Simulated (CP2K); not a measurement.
# PM3 run of CH6Sn (SMILES [CH3][SnH3])

What is the vertical singlet–triplet gap of CH6Sn at PM3? 

Program for the calculation: CP2K 2026.2.

4 further runs of the same task are left out: 4 set aside as unsound or not needed.

## (1) The structure to begin with

CH6Sn: 8 atoms, total charge 0, spin state singlet. SMILES: `[CH3][SnH3]`. The shape is that of a PBE0-D4/def2-TZVP optimisation.

Bond lengths: C1–Sn2 2.140 Å, C1–H3 1.090 Å, C1–H4 1.090 Å, C1–H5 1.090 Å, Sn2–H6 1.709 Å, Sn2–H7 1.709 Å, Sn2–H8 1.709 Å. Some angles: C1–Sn2–H6 110.1°, C1–Sn2–H7 110.1°, C1–Sn2–H8 110.1°, Sn2–C1–H3 110.0°, Sn2–C1–H4 110.0°, Sn2–C1–H5 110.0°, H6–Sn2–H7 108.8°, H6–Sn2–H8 108.8°, H7–Sn2–H8 108.8°, H3–C1–H4 109.0°.

## (2) Energy and gradient at PM3

Contents of job.inp:

```
&GLOBAL
    PROJECT_NAME job
    RUN_TYPE ENERGY_FORCE
    PRINT_LEVEL MEDIUM
&END GLOBAL

&FORCE_EVAL
    METHOD QS
    &DFT
        CHARGE 0
        MULTIPLICITY 1
        ! Quickstep
        &QS
            METHOD PM3
            EPS_DEFAULT 1.0E-10
            &SE
                &COULOMB
                    CUTOFF [angstrom] 50
                    RC_RANGE [angstrom] 0
                &END COULOMB
                &EXCHANGE
                    CUTOFF [angstrom] 50
                    RC_RANGE [angstrom] 0
                &END EXCHANGE
            &END SE
        &END QS
        &POISSON
            PERIODIC NONE
            POISSON_SOLVER ANALYTIC
        &END POISSON
        ! SCF settings
        &SCF
            SCF_GUESS ATOMIC
            EPS_SCF 1.0E-06
            MAX_SCF 100
            ADDED_MOS 4
            &DIAGONALIZATION
                ALGORITHM STANDARD
            &END DIAGONALIZATION
            &MIXING
                METHOD DIRECT_P_MIXING
                ALPHA 0.4
            &END MIXING
        &END SCF
        &PRINT
            &MOMENTS
                PERIODIC F
                REFERENCE COM
                MAX_MOMENT 1
            &END MOMENTS
            &MO ON
                ENERGIES T
                OCCUPATION_NUMBERS T
                NDIGITS 6
                &EACH
                    QS_SCF 0
                &END EACH
                ADD_LAST NUMERIC
            &END MO
            &HIRSHFELD OFF
            &END HIRSHFELD
        &END PRINT
    &END DFT
    ! atoms, cell and kinds
    &SUBSYS
        ! box in angstrom
        &CELL
            ABC [angstrom] 15.8 15 14.9
            PERIODIC NONE
        &END CELL
        &COORD
            SCALED T
            C    0.57631962   0.54006667   0.47373154
            Sn   0.44885759   0.49363333   0.48666443
            H    0.58935759   0.55742000   0.40405369
            H    0.62029430   0.48816000   0.49484564
            H    0.58581962   0.59885333   0.51553691
            H    0.37970570   0.57469333   0.45313423
            H    0.43383861   0.40114667   0.42157047
            H    0.42801582   0.46680667   0.59594631
        &END COORD
    &END SUBSYS
    ! extra output
    &PRINT
        &FORCES ON
        &END FORCES
    &END PRINT
&END FORCE_EVAL
```

Launch:

```console
OMP_NUM_THREADS=1 cp2k.psmp job.inp > job.out
```

Output:

```text
CP2K| version string:                                       CP2K version 2026.2
[...]
 GLOBAL| Method name                                                        CP2K
[...]
 GLOBAL| Run type                                                   ENERGY_FORCE
[...]
                             - Atoms:                                          8
[...]
                             - Spherical basis functions:                     14
[...]
 Number of electrons:                                                         14
[...]
     1 P_Mix/Diag. 0.40E+00    0.0     0.82008844        -7.4006193523 -7.40E+00
[...]
    18 DIIS/Diag.  0.92E-07    0.0     0.00000041       -10.7160527182 -5.90E-12
  *** SCF run converged in    18 steps ***
  Core-core repulsion energy [eV]:                            481.83107552361139
  Core Hamiltonian energy [eV]:                              -407.44574954202704
  Two-electron integral energy [eV]:                         -731.96789984758664
  Electronic energy [eV]:                                    -773.42969946582036
  Total energy [eV]:                                         -291.59862394220897
  Atomic reference energy [eV]:                               292.65513954479775
  Heat of formation [kcal/mol]:                                24.36383051898845
[...]
 SE_DIPOLE| Moment [Debye]         -0.50925014      -0.17615806       0.04876802
 SE_DIPOLE| Derivative [a.u.]       0.00000000       0.00000000       0.00000000
 ENERGY| Total FORCE_EVAL ( QS ) energy [hartree]            -10.716052718206484
 FORCES| Atomic forces [hartree/bohr]
 FORCES|   Atom     x               y               z               |f|
 FORCES|      1  1.19295321E-02  4.16492442E-03 -1.15281761E-03   1.26881567E-02
 FORCES|      2 -1.03056113E-02 -3.55009123E-03  9.92918822E-04   1.09450747E-02
 FORCES|      3 -1.30219681E-03 -4.18657392E-04 -3.13068077E-05   1.36819979E-03
 FORCES|      4 -1.20819233E-03 -5.99644626E-04  1.93517879E-04   1.36262671E-03
 FORCES|      5 -1.31289687E-03 -3.43680580E-04  2.12437968E-04   1.37366095E-03
 FORCES|      6  1.71890061E-03 -2.31362403E-03  9.39068143E-04   3.03138985E-03
 FORCES|      7  1.55739908E-04  2.42364198E-03  1.78514268E-03   3.01413831E-03
 FORCES|      8  3.24724741E-04  6.37131447E-04 -2.93896108E-03   3.02471071E-03
 FORCES| Sum    -2.77555756E-16  8.32667268E-17 -4.85722573E-17
 FORCES| Total atomic force                                       2.93819349E-16
[...]
```

It took 0.46 s on 1 thread of Arm Neoverse N1, shared host; peak memory 0.14 GiB.

## (3) The triplet at the same level

Contents of molecule.inp:

```
&FORCE_EVAL
 METHOD QUICKSTEP
 &DFT
  CHARGE 0
  MULTIPLICITY 3
  LSD T
  ! Quickstep
  &QS
   METHOD PM3
   EPS_DEFAULT 1.0E-10
   &SE
    &COULOMB
     CUTOFF [angstrom] 50
     RC_RANGE [angstrom] 0
    &END
    &EXCHANGE
     CUTOFF [angstrom] 50
     RC_RANGE [angstrom] 0
    &END
   &END
  &END
  ! cluster boundary conditions
  &POISSON
   PERIODIC NONE
   POISSON_SOLVER ANALYTIC
  &END
  &SCF
   SCF_GUESS ATOMIC
   EPS_SCF 1.0E-06
   MAX_SCF 150
   ADDED_MOS 8
   &DIAGONALIZATION
    ALGORITHM STANDARD
   &END
   &MIXING
    METHOD DIRECT_P_MIXING
    ALPHA 0.4
   &END
  &END
  ! extra output
  &PRINT
   &MOMENTS
    PERIODIC F
    REFERENCE COM
    MAX_MOMENT 1
   &END
   &MO ON
    ENERGIES T
    OCCUPATION_NUMBERS T
    NDIGITS 6
    &EACH
     QS_SCF 0
    &END
    ADD_LAST NUMERIC
   &END
   &HIRSHFELD OFF
   &END
  &END
 &END
 &SUBSYS
  &CELL
   ABC [angstrom] 15.8 15 14.9
   PERIODIC NONE
  &END
  &COORD
   SCALED T
   C    0.57631962   0.54006667   0.47373154
   Sn   0.44885759   0.49363333   0.48666443
   H    0.58935759   0.55742000   0.40405369
   H    0.62029430   0.48816000   0.49484564
   H    0.58581962   0.59885333   0.51553691
   H    0.37970570   0.57469333   0.45313423
   H    0.43383861   0.40114667   0.42157047
   H    0.42801582   0.46680667   0.59594631
  &END
 &END
 &PRINT
  &FORCES ON
  &END
 &END
&END

&GLOBAL
 PROJECT_NAME molecule
 RUN_TYPE ENERGY_FORCE
 PRINT_LEVEL MEDIUM
&END
```

Launch:

```console
OMP_NUM_THREADS=1 cp2k.psmp molecule.inp > molecule.out
```

Output:

```text
CP2K| version string:                                       CP2K version 2026.2
[...]
 GLOBAL| Method name                                                        CP2K
[...]
 GLOBAL| Run type                                                   ENERGY_FORCE
[...]
 *** WARNING in qs_environment.F:2210 :: More added MOs requested than     ***
 *** available. The full set of unoccupied MOs will be used. Use           ***
 *** 'ADDED_MOS -1' to always use all available MOs and to get rid of this ***
[...]
                             - Atoms:                                          8
[...]
                             - Spherical basis functions:                     14
[...]
 Number of electrons:                                                          8
[...]
     1 P_Mix/Diag. 0.40E+00    0.0     0.49810877        -7.4006193523 -7.40E+00
[...]
    35 DIIS/Diag.  0.26E-06    0.0     0.00000049       -10.5822637753 -1.36E-12
  *** SCF run converged in    35 steps ***
  Core-core repulsion energy [eV]:                            481.83107552361139
  Core Hamiltonian energy [eV]:                              -403.05397327322470
  Two-electron integral energy [eV]:                         -733.47028782453776
  Electronic energy [eV]:                                    -769.78911718549364
  Total energy [eV]:                                         -287.95804166188219
  Atomic reference energy [eV]:                               292.65513954479775
  Heat of formation [kcal/mol]:                               108.31765898207432
[...]
 SE_DIPOLE| Moment [Debye]         -0.65436243      -0.27229663       0.31495919
 SE_DIPOLE| Derivative [a.u.]       0.00000000       0.00000000       0.00000000
 ENERGY| Total FORCE_EVAL ( QS ) energy [hartree]            -10.582263775332429
 FORCES| Atomic forces [hartree/bohr]
 FORCES|   Atom     x               y               z               |f|
 FORCES|      1 -1.69701763E-03 -1.12011728E-03  3.09559516E-03   3.70367938E-03
 FORCES|      2  9.37973067E-03  1.51005934E-02 -6.63979903E-02   6.87364560E-02
 FORCES|      3  4.23670894E-04  4.47967733E-04 -1.59172880E-03   1.70697765E-03
 FORCES|      4  6.33555500E-04  3.05407894E-04 -2.47781836E-04   7.45695911E-04
 FORCES|      5  6.45546791E-04  1.86807712E-04 -2.97540951E-04   7.34954692E-04
 FORCES|      6  2.76605153E-03 -3.60919665E-03  3.42624374E-03   5.69354790E-03
 FORCES|      7  5.16900104E-04  3.21472671E-03  4.65169245E-03   5.67801869E-03
 FORCES|      8 -1.26684379E-02 -1.45261895E-02  5.73615105E-02   6.05131588E-02
 FORCES| Sum    -1.38777878E-16 -1.38777878E-17 -1.38777878E-17
 FORCES| Total atomic force                                       1.40158786E-16
[...]
```

Run time: 0.54 s. Hardware: 1 thread of Arm Neoverse N1, shared host; peak memory 0.14 GiB.

## (4) Results

Level: PM3.

| quantity | value |
| --- | --- |
| singlet: total energy | -10.71605 Eh |
| singlet: dipole moment | 0.54 D |
| singlet: HOMO energy | -11.74 eV |
| singlet: LUMO energy | -0.13 eV |
| singlet: HOMO–LUMO gap | 11.61 eV |
| singlet: heat of formation at this unrelaxed shape | 24.4 kcal/mol |
| singlet: largest force on an atom | 0.652 eV/Å |
| triplet: total energy | -10.58226 Eh |
| triplet: dipole moment | 0.78 D |
| triplet: HOMO energy (highest over α and β) | -8.29 eV |
| triplet: LUMO energy (lowest over α and β) | -3.87 eV |
| triplet: heat of formation at this unrelaxed shape | 108.3 kcal/mol |
| triplet: largest force on an atom | 3.535 eV/Å |
| vertical energy of the triplet above the singlet | 3.641 eV |

**Reading.** At this shape the triplet lies 3.64 eV (351 kJ/mol) above the singlet. The largest force (singlet) is 0.65 eV/Å: the shape isn't a stationary point for this species at this level.
